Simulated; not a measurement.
# CrB4Mo: one candidate of a structure search

Where does this trial cell of CrB4Mo go when cell and atoms are let free?

Method: DFT PBE, scalar-relativistic, plane waves, PAW.

## 1. Starting point

Symmetry: Amm2, No. 38, orthorhombic system. The conventional cell has a = 3.856 Å, b = 6.289 Å, c = 5.483 Å, α = 90.00°, β = 90.00°, γ = 90.00°. Cr (site symmetry mm2) is surrounded by 1 Mo at 2.06 Å and 8 B at 2.13 to 2.43 Å. B (site symmetry 1) is surrounded by 2 B at 1.82 to 2.03 Å and 1 Mo at 2.06 Å and 2 Cr at 2.13 to 2.43 Å. Mo (site symmetry mm2) has 4 B at 2.06 Å and 1 Cr at 2.06 Å as nearest neighbours.

As a file:

```
CELL_PARAMETERS angstrom
3.85618 0.00000 0.00000
0.00000 3.14455 2.74173
0.00000 -3.14455 2.74173
ATOMIC_POSITIONS crystal
Cr 0.00000 0.86611 0.86611
B 0.23651 0.40370 0.85233
B 0.76349 0.85233 0.40370
B 0.23651 0.85233 0.40370
B 0.76349 0.40370 0.85233
Mo 0.00000 0.24178 0.24178
```

A structure generator made this guess: random cell by space group and Wyckoff sites (Amm2, No. 38). Its size is a rough estimate.

## 2. The guess as it stands, on a coarse mesh

input.yaml reads:

```yaml
crystal:
  lattice:
    - [3.85618335, 0.0, 0.0]
    - [0.0, 3.14454905, 2.74172589]
    - [0.0, -3.14454905, 2.74172589]
  atoms:
    - { symbol: Cr, position: [0.0, 0.86610695, 0.86610695], spin: 3.0 }
    - { symbol: B, position: [0.23651124, 0.4037021, 0.85233371] }
    - { symbol: B, position: [0.76348876, 0.85233371, 0.4037021] }
    - { symbol: B, position: [0.23651124, 0.85233371, 0.4037021] }
    - { symbol: B, position: [0.76348876, 0.4037021, 0.85233371] }
    - { symbol: Mo, position: [0.0, 0.24177752, 0.24177752] }
basis:
  ecutwfc: 420
kpoints:
  mp_grid: { grid: [4, 4, 4] }
hamiltonian:
  xc: pbe
scf:
  occupations: { method: gaussian, width: 0.1 }
  lower_state_search: "off"
output:
  forces: true
  stress: true
  eigenvalues: true
  populations: true
magnetization:
  spin_polarized: true
```

Run with:

```console
$ dft run input.yaml --threads 4 --pin off --max-ram 8192MiB --backend cpu --events-out ev --progress --plain --runs-dir out
```

Log (excerpt; [...] marks lines left out):

```text
Warning: RAYON_NUM_THREADS=4 ignored (pool sized by the plan → 4); use --threads N
[...]
Pseudopotentials: kind: paw
Pseudopotential: Cr, paw, valence charge 14, recommended cutoff 420 eV (normal), Cr.paw
Pseudopotential: B, paw, valence charge 3, recommended cutoff 420 eV (normal), B.paw
Pseudopotential: Mo, paw, valence charge 14, recommended cutoff 420 eV (normal), Mo.paw
Functional definition: PBE
[...]
Crystal: 6 atoms, lattice volume = 66.492 Å³
Basis set: ecut = 420 eV, 1307 PW (Γ), exchange–correlation on 54×60×60 points (8 copies of the dense FFT grid, shifted against one another)
Bands: 28, of which v1, the nominal top of the filled ones, is band 20 counted from 1 (19 counted from 0)
Symmetry: 4 space group operations
Space group: Amm2 (ITA 38), of the structure as read, at distance tolerance 4.1e-5 Å
Magnetic group: BNS 38.187 (UNI 285), of the structure as read, at distance tolerance 4.1e-5 Å
k-points: 21 of 64 (time reversal used)
[...]
Starting moments: Σ|m| = 3 μB on 1 of 6 sites
[...]
SCF iter   1: F=—  HF=-8955.725278 eV  |F-HF|=—  |Δ(HF+E_count)|=         —  Δρ=1.74e-1 (↑1.74e-1 ↓6.50e-2)  dr2=4.28e1  dr2_m=3.07e0  M=0.757 μB ∫|m|=1.127 μB  β_m=0.30  ethr=3.10e-3  ⟨swp⟩=5.6  Hψ=4742  notcnv=0
[...]
spin=Collinear: Kerker preconditioning applied to the charge; magnetization (m = ρ↑ − ρ↓) channel mixes plain (no charge-response kernel on spin).
[...]
Magnetization: 0.8881 μB (20.4440 up, 19.5560 down)
Absolute magnetization: 1.1271 μB (∫|ρ↑−ρ↓|, with the PAW one-centre terms)
Spin contamination: 0.0830 ħ² per cell (⟨S²⟩ above its minimum at these occupations)
Per-site moments (μB) at R_I (Å): [(0.7583217226173555, 0.849738225501047), (-0.0033556999821774875, 0.7524253322650795), (-0.0033556999821775435, 0.7524253322650795), (-0.003355699982177579, 0.7524253322650795), (-0.003355699982177529, 0.7524253322650795), (-0.04223119517693355, [...]
Free energy (F): -8950.007505 eV
[...]
E sigma→0 (E₀):  -8949.999166 eV
Entropy (-TS):   -0.016678 eV (-2.780 meV/atom)
Fermi energy:    11.734691 eV
[...]
--- Forces (eV/Å), atoms counted from 1 ---
  atom   1  Cr     0.00000000     0.00000000    -5.28570414
  atom   2  B      1.89743379     0.84068320    -1.04439927
  atom   3  B     -1.89743379    -0.84068320    -1.04439927
  atom   4  B      1.89743379    -0.84068320    -1.04439927
  atom   5  B     -1.89743379     0.84068320    -1.04439927
  atom   6  Mo     0.00000000     0.00000000     9.46329922
[...]
--- Stress (GPa, compression-positive) ---
      -13.810931       0.000000       0.000000
        0.000000      20.268057       0.000000
        0.000000       0.000000      20.098698
  P = ⅓ Tr σ = 8.8519 GPa (88.519 kbar)
--- Band table (eV; the first three rows and the last of 42) ---
[...]
--- Löwdin populations: 6 sites ---
  site symbol       q [e]    m [muB]
     0     Cr     13.3422     0.9699
     1      B      3.2737    -0.0044
     2      B      3.2737    -0.0044
     3      B      3.2737    -0.0044
     4      B      3.2737    -0.0044
     5     Mo     13.4360    -0.0682
  spilling = 0.003180 (of n_electrons = 40.000000)
```

Run time: 3.6 s. Hardware: 4 threads of AMD EPYC 7R43 (Zen 3), shared host; peak memory 0.44 GiB.

Site by site:

```csv
atom,moment in the atom's sphere (μB),Löwdin electrons
Cr1,0.76,13.34
B2,0.00,3.27
B3,0.00,3.27
B4,0.00,3.27
B5,0.00,3.27
Mo6,-0.04,13.44
```

From the probe: pressure 8.9 GPa, largest force 9.46 eV/Å, gap on this mesh none (metal). A cheap, loose relaxation comes first.

## 3. Coarse relaxation

input.yaml, as its differences from that of step 2:

```diff
@@ -28 +28,6 @@
   spin_polarized: true
+relax:
+  adjacent_minimum: "off"
+  f_tol: 0.04
+  max_steps: 70
+  cell: { stress_tol: 0.4 }
```

Run with:

```console
$ dft run input.yaml --threads 4 --pin off --max-ram 8192MiB --backend cpu --events-out ev --progress --plain --runs-dir out
```

Log:

```text
Warning: RAYON_NUM_THREADS=4 ignored (pool sized by the plan → 4); use --threads N
Engine: dft, x86_64-unknown-linux-gnu
[... 5 set-up lines as earlier in the session ...]
  parameter kappa = 0.804
  parameter beta = 0.06672455060314922
  exchange = pbe_x(kappa = kappa, mu = beta*pi^2/3)
  correlation = pbe_c(beta = beta)
Crystal: 6 atoms, lattice volume = 66.492 Å³
Basis set: ecut = 420 eV, 1307 PW (Γ), exchange–correlation on 54×60×60 points (8 copies of the dense FFT grid, shifted against one another)
Bands: 28, of which v1, the nominal top of the filled ones, is band 20 counted from 1 (19 counted from 0)
[... 2 set-up lines as earlier in the session ...]
Magnetic group: BNS 38.187 (UNI 285), of the structure as read, at distance tolerance 4.1e-5 Å
k-points: 21 of 64 (time reversal used)
Non-local potential: Cr, projectors of the file, l = 0: 3, l = 1: 2, l = 2: 3, l = 3: 1
Non-local potential: B, projectors of the file, l = 0: 2, l = 1: 2, l = 2: 1
Non-local potential: Mo, projectors of the file, l = 0: 3, l = 1: 2, l = 2: 2, l = 3: 1
PAW form: soft (Blöchl's): semilocal exchange-correlation on the pseudo side does not see the compensation charge
PAW one-centre angular grid: Cr, 590 points (default); XC on 64 Gauss nodes
PAW one-centre angular grid: B, 110 points (default); XC on 64 Gauss nodes
PAW one-centre angular grid: Mo, 590 points (default); XC on 64 Gauss nodes
Initial density: superposition of atomic densities (chi_scale 0.1, normalization cell)
Starting moments: Σ|m| = 3 μB on 1 of 6 sites
Initial wavefunctions: pseudopotential atomic-orbital guess
Functional: x = pbe(κ = 0.804, μ = 0.2195149727645171), c = pbe(β = 0.06672455060314922)
SCF iter   1: F=—  HF=-8955.725278 eV  |F-HF|=—  |Δ(HF+E_count)|=         —  Δρ=1.74e-1 (↑1.74e-1 ↓6.50e-2)  dr2=4.28e1  dr2_m=3.07e0  M=0.757 μB ∫|m|=1.127 μB  β_m=0.30  ethr=3.10e-3  ⟨swp⟩=5.6  Hψ=4741  notcnv=0
preconditioner: auto → Kerker (q_TF=auto, 2.507 Å⁻¹)  [metal: Δε(μ)=0.010 eV  Ē_g=7.535 eV  σ=0.100 eV  W_gap=0.06  n_scr=18 (ndim 8)  ℏωp=22.3 eV  f_vac=0.000  D(μ)=2.69/eV (n_scr^D=22)]
spin=Collinear: Kerker preconditioning applied to the charge; magnetization (m = ρ↑ − ρ↓) channel mixes plain (no charge-response kernel on spin).
SCF iter   2: F=—  HF=-8951.460224 eV  |F-HF|=—  |Δ(HF+E_count)|=    4.27e0  Δρ=8.25e-2 (↑4.74e-2 ↓8.25e-2)  dr2=1.37e1  dr2_m=4.81e-1  M=1.775 μB ∫|m|=2.101 μB  β_m=0.30  ethr=3.10e-3  ⟨swp⟩=3.4  Hψ=2969  notcnv=0  defer=89
SCF iter   3: F=—  HF=-8950.330184 eV  |F-HF|=—  |Δ(HF+E_count)|=    1.13e0  Δρ=5.40e-2 (↑5.40e-2 ↓3.26e-2)  dr2=2.48e0  dr2_m=7.64e-1  M=1.689 μB ∫|m|=1.952 μB  β_m=0.30  ethr=3.10e-3  ⟨swp⟩=2.8  Hψ=2598  notcnv=0  defer=92
SCF iter   4: F=—  HF=-8949.852956 eV  |F-HF|=—  |Δ(HF+E_count)|=   4.77e-1  Δρ=3.53e-2 (↑2.69e-2 ↓3.53e-2)  dr2=5.98e-1  dr2_m=5.07e-1  M=1.774 μB ∫|m|=2.134 μB  β_m=0.30  ethr=3.10e-3  ⟨swp⟩=2.3  Hψ=1927  notcnv=0  defer=93
SCF iter   5: F=—  HF=-8949.799833 eV  |F-HF|=—  |Δ(HF+E_count)|=   5.31e-2  Δρ=2.68e-2 (↑2.68e-2 ↓2.43e-2)  dr2=3.99e-2  dr2_m=3.90e-1  M=1.636 μB ∫|m|=2.010 μB  β_m=0.30  ethr=1.50e-3  ⟨swp⟩=2.0  Hψ=1997  notcnv=0  defer=93
Mixer restart at iter 5: flushing history
spin-set hold released at iteration 5 (the charge has settled, or the pull on large starting moments outlasts its swing): the magnetisation degrees of freedom join the quasi-Newton model from the next iteration; the mixer history was flushed
SCF iter   6: F=—  HF=-8949.855005 eV  |F-HF|=—  |Δ(HF+E_count)|=   5.52e-2  Δρ=2.27e-2 (↑1.90e-2 ↓2.27e-2)  dr2=3.80e-2  dr2_m=2.63e-1  M=1.534 μB ∫|m|=1.921 μB  β_m=0.65  ethr=9.99e-5  ⟨swp⟩=2.3  Hψ=1751  notcnv=0  defer=93
SCF iter   7: F=—  HF=-8950.080824 eV  |F-HF|=—  |Δ(HF+E_count)|=   2.26e-1  Δρ=4.19e-2 (↑4.19e-2 ↓7.86e-3)  dr2=1.86e0  dr2_m=2.30e-1  M=1.016 μB ∫|m|=1.466 μB  β_m=0.16  ethr=9.51e-5  ⟨swp⟩=2.4  Hψ=2205  notcnv=0  defer=93  recentre
SCF iter   8: F=—  HF=-8949.926096 eV  |F-HF|=—  |Δ(HF+E_count)|=   1.55e-1  Δρ=1.62e-2 (↑1.44e-2 ↓1.62e-2)  dr2=1.64e-2  dr2_m=1.42e-1  M=1.332 μB ∫|m|=1.740 μB  β_m=0.43  ethr=9.51e-5  ⟨swp⟩=2.1  Hψ=2385  notcnv=0  defer=94
SCF iter   9: F=—  HF=-8950.004344 eV  |F-HF|=—  |Δ(HF+E_count)|=   7.82e-2  Δρ=4.83e-3 (↑4.83e-3 ↓2.03e-3)  dr2=2.11e-2  dr2_m=4.87e-3  M=0.886 μB ∫|m|=1.224 μB  β_m=0.61  ethr=4.10e-5  ⟨swp⟩=2.1  Hψ=2172  notcnv=0  defer=97
SCF iter  10: F=—  HF=-8950.006517 eV  |F-HF|=—  |Δ(HF+E_count)|=   2.17e-3  Δρ=2.08e-3 (↑2.08e-3 ↓8.83e-4)  dr2=1.75e-3  dr2_m=1.21e-3  M=0.905 μB ∫|m|=1.202 μB  β_m=0.77  ethr=4.10e-5  ⟨swp⟩=1.4  Hψ=1292  notcnv=0  defer=92
SCF iter  11: F=—  HF=-8950.007434 eV  |F-HF|=—  |Δ(HF+E_count)|=   9.16e-4  Δρ=4.55e-4 (↑4.28e-4 ↓4.55e-4)  dr2=2.92e-4  dr2_m=4.26e-5  M=0.892 μB ∫|m|=1.147 μB  β_m=0.86  ethr=4.37e-6  ⟨swp⟩=2.2  Hψ=1743  notcnv=0  defer=92
SCF iter  12: F=—  HF=-8950.007491 eV  |F-HF|=—  |Δ(HF+E_count)|=   5.70e-5  Δρ=3.10e-4 (↑3.10e-4 ↓1.54e-4)  dr2=1.61e-4  dr2_m=1.30e-5  M=0.884 μB ∫|m|=1.129 μB  β_m=0.93  ethr=7.29e-7  ⟨swp⟩=2.2  Hψ=1611  notcnv=0  defer=92
SCF iter  13: F=—  HF=-8950.007499 eV  |F-HF|=—  |Δ(HF+E_count)|=   8.67e-6  Δρ=1.92e-4 (↑1.92e-4 ↓9.96e-5)  dr2=7.90e-5  dr2_m=2.33e-6  M=0.886 μB ∫|m|=1.126 μB  β_m=0.88  ethr=4.03e-7  ⟨swp⟩=1.0  Hψ=1082  notcnv=0  defer=92
SCF iter  14: F=—  HF=-8950.007505 eV  |F-HF|=—  |Δ(HF+E_count)|=   5.30e-6  Δρ=1.11e-5 (↑1.11e-5 ↓1.03e-5)  dr2=1.80e-7  dr2_m=3.96e-8  M=0.888 μB ∫|m|=1.126 μB  β_m=0.94  ethr=1.97e-7  ⟨swp⟩=1.2  Hψ=1138  notcnv=0  defer=92
SCF iter  15: F=—  HF=-8950.007505 eV  |F-HF|=—  |Δ(HF+E_count)|=   8.39e-8  Δρ=6.66e-6 (↑6.66e-6 ↓4.60e-6)  dr2=1.18e-7  dr2_m=4.76e-9  M=0.888 μB ∫|m|=1.126 μB  β_m=0.97  ethr=2.50e-10  ⟨swp⟩=10.1  Hψ=5025  notcnv=0
iter 16 did not close the SCF: its close was put off until two iterations running show no level that it waits for move by more than its bar (scf_convergence_deferred on its scf_iter line)
SCF iter  16: F=-8950.007505 eV  HF=-8950.007505 eV  |F-HF|=1.01e-8  |Δ(HF+E_count)|=   6.79e-9  Δρ=2.27e-6 (↑2.27e-6 ↓1.50e-6)  dr2=1.25e-8  dr2_m=2.08e-10  M=0.888 μB ∫|m|=1.126 μB  β_m=0.97  ethr=2.50e-10  ⟨swp⟩=3.1  Hψ=3091  notcnv=0
SCF iter  17: F=-8950.007505 eV  HF=-8950.007505 eV  |F-HF|=4.00e-11  |Δ(HF+E_count)|=  6.91e-11  Δρ=4.67e-7 (↑4.67e-7 ↓3.97e-7)  dr2=2.91e-10  dr2_m=4.09e-11  M=0.888 μB ∫|m|=1.126 μB  ethr=3.12e-11  ⟨swp⟩=1.6  Hψ=2504  notcnv=0
SCF 1 converged in 17 iterations: F = -8950.007505 eV  dr2 = 2.91e-10
relax step   1: F+E_penalty+E_count = -8950.00750474 eV  Δ(F+E_penalty+E_count) = +0.000e0 eV  max|allowed force component| = 9.463e0 eV/Å  Δτ_max = 0.0000 Å  P = +8.852 GPa  Ω = 66.492 Å³  (17 SCF iters, dr2 threshold 1.00e-7 eV, accepted)
[... from here on, the SCF cycles and remarks between the steps are left out ...]
relax step   2: F+E_penalty+E_count = -8952.35814303 eV  Δ(F+E_penalty+E_count) = -2.351e0 eV  max|allowed force component| = 7.167e0 eV/Å  Δτ_max = 0.1947 Å  P = -2.997 GPa  Ω = 64.752 Å³  energy of the carried Pulay correction = +1.774e-3 eV  (14 SCF iters, dr2 threshold 6.00e-7 eV, accepted)
relax step   3: F+E_penalty+E_count = -8954.04519703 eV  Δ(F+E_penalty+E_count) = -1.687e0 eV  max|allowed force component| = 3.996e0 eV/Å  Δτ_max = 0.1949 Å  P = -7.748 GPa  Ω = 62.628 Å³  energy of the carried Pulay correction = +4.004e-3 eV  (13 SCF iters, dr2 threshold 6.00e-7 eV, accepted)
relax step   4: F+E_penalty+E_count = -8955.07005991 eV  Δ(F+E_penalty+E_count) = -1.025e0 eV  max|allowed force component| = 1.614e0 eV/Å  Δτ_max = 0.1874 Å  P = -0.630 GPa  Ω = 59.068 Å³  energy of the carried Pulay correction = +7.911e-3 eV  (13 SCF iters, dr2 threshold 6.00e-7 eV, accepted)
relax step   5: F+E_penalty+E_count = -8955.51574908 eV  Δ(F+E_penalty+E_count) = -4.457e-1 eV  max|allowed force component| = 8.928e-1 eV/Å  Δτ_max = 0.0430 Å  P = +0.024 GPa  Ω = 58.561 Å³  energy of the carried Pulay correction = +8.485e-3 eV  (14 SCF iters, dr2 threshold 6.00e-7 eV, accepted)
relax step   6: F+E_penalty+E_count = -8955.61929227 eV  Δ(F+E_penalty+E_count) = -1.035e-1 eV  max|allowed force component| = 5.784e-2 eV/Å  Δτ_max = 0.0567 Å  P = +0.283 GPa  Ω = 58.376 Å³  energy of the carried Pulay correction = +8.696e-3 eV  (16 SCF iters, dr2 threshold 6.00e-7 eV, accepted)
relax step   7: F+E_penalty+E_count = -8955.62850047 eV  Δ(F+E_penalty+E_count) = -9.208e-3 eV  max|allowed force component| = 8.962e-2 eV/Å  Δτ_max = 0.0053 Å  P = +1.373 GPa  Ω = 58.244 Å³  energy of the carried Pulay correction = +8.847e-3 eV  (10 SCF iters, dr2 threshold 6.00e-7 eV, accepted)
relax step   8: F+E_penalty+E_count = -8955.62887808 eV  Δ(F+E_penalty+E_count) = -3.776e-4 eV  max|allowed force component| = 5.827e-2 eV/Å  Δτ_max = 0.0033 Å  P = -0.861 GPa  Ω = 58.881 Å³  energy of the carried Pulay correction = +8.122e-3 eV  (9 SCF iters, dr2 threshold 6.00e-7 eV, accepted)
relax step   9: F+E_penalty+E_count = -8955.62997718 eV  Δ(F+E_penalty+E_count) = -1.099e-3 eV  max|allowed force component| = 2.129e-3 eV/Å  Δτ_max = 0.0013 Å  P = -0.010 GPa  Ω = 58.630 Å³  energy of the carried Pulay correction = +8.407e-3 eV  (7 SCF iters, dr2 threshold 6.00e-7 eV, accepted)
relax step  10: F+E_penalty+E_count = -8955.63144088 eV  Δ(F+E_penalty+E_count) = -1.464e-3 eV  max|allowed force component| = 2.461e-3 eV/Å  Δτ_max = 0.0000 Å  P = +0.015 GPa  Ω = 58.630 Å³  stress off target by 3.13e-1 GPa  SCF on the basis re-selected at this cell (its energy is not comparable with the rows above)  (8 SCF iters)
basis re-selected at this cell: Δ(F+E_penalty+E_count) = -1.464e-3 eV, ΔP = +0.025 GPa vs the last step (what re-selecting the basis moved, of the pressure what is left beyond the Pulay correction that the steps carried, after the strain that the cell walked since its last selection, with what the two solves' SCF thresholds leave and, on support functions, any second-order correction that the steps lacked; it is no measure of the basis error at this ecutwfc). The dense FFT grid was sized anew with the basis: this SCF ran on 24×30×30 points, the steps before it on 27×30×30, so part of this shift can come from that change (see relax.cell in the input reference). This SCF's stress stands 3.13e-1 GPa from its target on what of the cell is left free (relax.cell.stress_tol is 4.00e-1 GPa) and its largest allowed force component is 2.46e-3 eV/Å (relax.f_tol is 4.00e-2 eV/Å): within both
SCF converged after 8 iterations
Magnetization: 1.7890 μB (20.8945 up, 19.1055 down)
Absolute magnetization: 2.0460 μB (∫|ρ↑−ρ↓|, with the PAW one-centre terms)
Spin contamination: 0.0825 ħ² per cell (⟨S²⟩ above its minimum at these occupations)
Per-site moments (μB) at R_I (Å): [(1.4307612316901526, 0.9365989304248551), (-0.0017927954293663875, 0.6718465140341832), (-0.0017927954293664847, 0.6718465140341832), (-0.0017927954293664318, 0.6718465140341832), (-0.0017927954293664482, 0.6718465140341832), (0.09151529505773442, 0.9365862506046495)]
Free energy (F): -8955.631441 eV
Harris-Foulkes:  -8955.631441 eV  (|F-HF|=1.64e-11)
Internal energy: -8955.613397 eV  (E = F + TS)
E sigma→0 (E₀):  -8955.622419 eV
Entropy (-TS):   -0.018044 eV (-3.007 meV/atom)
Fermi energy:    13.878226 eV
--- Per-component energies (eV) ---
  E_band       = -283.722990
  E_kinetic    = 978.890942
  E_local      = -2774.853840  (includes V_loc(G=0)·N_el)
  E_nonlocal   = 271.064260
  E_hartree    = 1097.802018
  E_xc         = -451.056812
  E_vxc        = -558.867504  (∫ρ·V_xc dr)
  E_paw        = -4711.914232  (= ΣΔE_a)
  E_vpaw       = -395.561421  (= ΣTr[D̂ρ^β])
  E_aug_tail   = 0.000396  (compensation charges beyond the density's cutoff)
  E_ewald      = -3365.546128
  E_smearing   = -0.018044  (= −TS)
  E_closure    = -0.000000  (closes the sum)
  Σ components = -8955.631441   (vs F -8955.631441, Δ=0.00e0)
--- Forces (eV/Å), atoms counted from 1 ---
  atom   1  Cr    -0.00000000     0.00000000    -0.00155213
  atom   2  B      0.00246147    -0.00063427     0.00029332
  atom   3  B     -0.00246147     0.00063427     0.00029332
  atom   4  B      0.00246147     0.00063427     0.00029332
  atom   5  B     -0.00246147    -0.00063427     0.00029332
  atom   6  Mo     0.00000000    -0.00000000     0.00037897
  max |Σ_I F_I| component: 1.02e-7 eV/Å
--- Stress (GPa, compression-positive) ---
       -0.215886       0.000000      -0.000000
        0.000000      -0.053284       0.000000
       -0.000000       0.000000       0.313299
  P = ⅓ Tr σ = 0.0147 GPa (0.147 kbar)
--- Band table (eV; the first three rows and the last of 42) ---
  k-point 0 ↑: bands = ["-58.4595", "-46.9862", "-29.8251", "-29.8241", "-29.8102", "-21.2191", "-21.2179", "-20.9605", "1.3470", "3.6188", "7.7828", "9.4498", "9.4628", "10.0068", "10.9102", "11.9533", "11.9573", "12.4617", "13.5483", "13.5775", "13.6454", "13.6597", "13.8465", "14.3671", "15.4307", "15.9858", "18.6409", "18.8189"]
[... 3 lines left out ...]
--- Relaxed structure (9 steps of the walk, 9 accepted, 1 SCFs on fresh bases) ---
  F+E_penalty+E_count = -8955.63144088 eV   max|allowed force component| = 2.461e-3 eV/Å   (the final SCF, on the basis selected at the relaxed cell)
  cell:  # Å, volume = 58.6303 Å³
    - [3.270961902252076, 0.0, 0.0]
    - [0.0, 2.9963480987681286, 2.991053007772398]
    - [0.0, -2.9963480987681286, 2.991053007772398]
  atoms:
    - { symbol: Cr, position: [-1.9681157555432448e-19, 0.8533452021792451, 0.8533452021792451] }
    - { symbol: B, position: [0.2510336606519832, 0.35334508894961564, 0.8533043134665268] }
    - { symbol: B, position: [0.7489663393480168, 0.8533043134665268, 0.35334508894961564] }
    - { symbol: B, position: [0.2510336606519832, 0.8533043134665268, 0.35334508894961564] }
    - { symbol: B, position: [0.7489663393480168, 0.35334508894961564, 0.8533043134665268] }
    - { symbol: Mo, position: [-1.9681157555432448e-19, 0.35331208298847017, 0.35331208298847017] }
--- Löwdin populations: 6 sites ---
  site symbol       q [e]    m [muB]
     0     Cr     13.2555     1.7071
     1      B      3.3237    -0.0188
     2      B      3.3237    -0.0188
     3      B      3.3237    -0.0188
     4      B      3.3237    -0.0188
     5     Mo     13.3441     0.1528
  spilling = 0.002637 (of n_electrons = 40.000000)
```

Wall time 27 s (4 threads of AMD EPYC 7R43 (Zen 3), shared host); peak memory 0.49 GiB.

Step by step:

| step | energy from step 1 (eV/cell) | largest force component (eV/Å) | pressure (GPa) | volume (Å³) |
| --- | --- | --- | --- | --- |
| 1 | 0.0000 | 9.4633 | 8.85 | 66.49 |
| 2 | -2.3506 | 7.1665 | -3.00 | 64.75 |
| 3 | -4.0377 | 3.9962 | -7.75 | 62.63 |
| 4 | -5.0626 | 1.6145 | -0.63 | 59.07 |
| 5 | -5.5082 | 0.8928 | 0.02 | 58.56 |
| 6 | -5.6118 | 0.0578 | 0.28 | 58.38 |
| 7 | -5.6210 | 0.0896 | 1.37 | 58.24 |
| 8 | -5.6214 | 0.0583 | -0.86 | 58.88 |
| 9 | -5.6225 | 0.0021 | -0.01 | 58.63 |
| 10 | -5.6239 | 0.0025 | 0.01 | 58.63 |

Step 1 is the start. Step 10 repeats the geometry before it on a plane-wave basis chosen anew for that cell, so its energy need not be comparable with the rows above.

Lengths and angles in the start's conventional setting:

|  | before | after | change |
| --- | --- | --- | --- |
| a (Å) | 3.856 | 3.271 | -15.2 % |
| b (Å) | 6.289 | 5.993 | -4.7 % |
| c (Å) | 5.483 | 5.982 | +9.1 % |
| volume (Å³/atom) | 11.08 | 9.77 | -11.8 % |
| shortest distance (Å) | 1.824 | 1.629 | -10.7 % |
| space group (0.01 Å) | Amm2 | Cmmm | changed |

By site:

```csv
atom,moment in the atom's sphere (μB),Löwdin electrons
Cr1,1.43,13.26
B2,0.00,3.32
B3,0.00,3.32
B4,0.00,3.32
B5,0.00,3.32
Mo6,0.09,13.34
```

(Continued in part 2 of 2.)
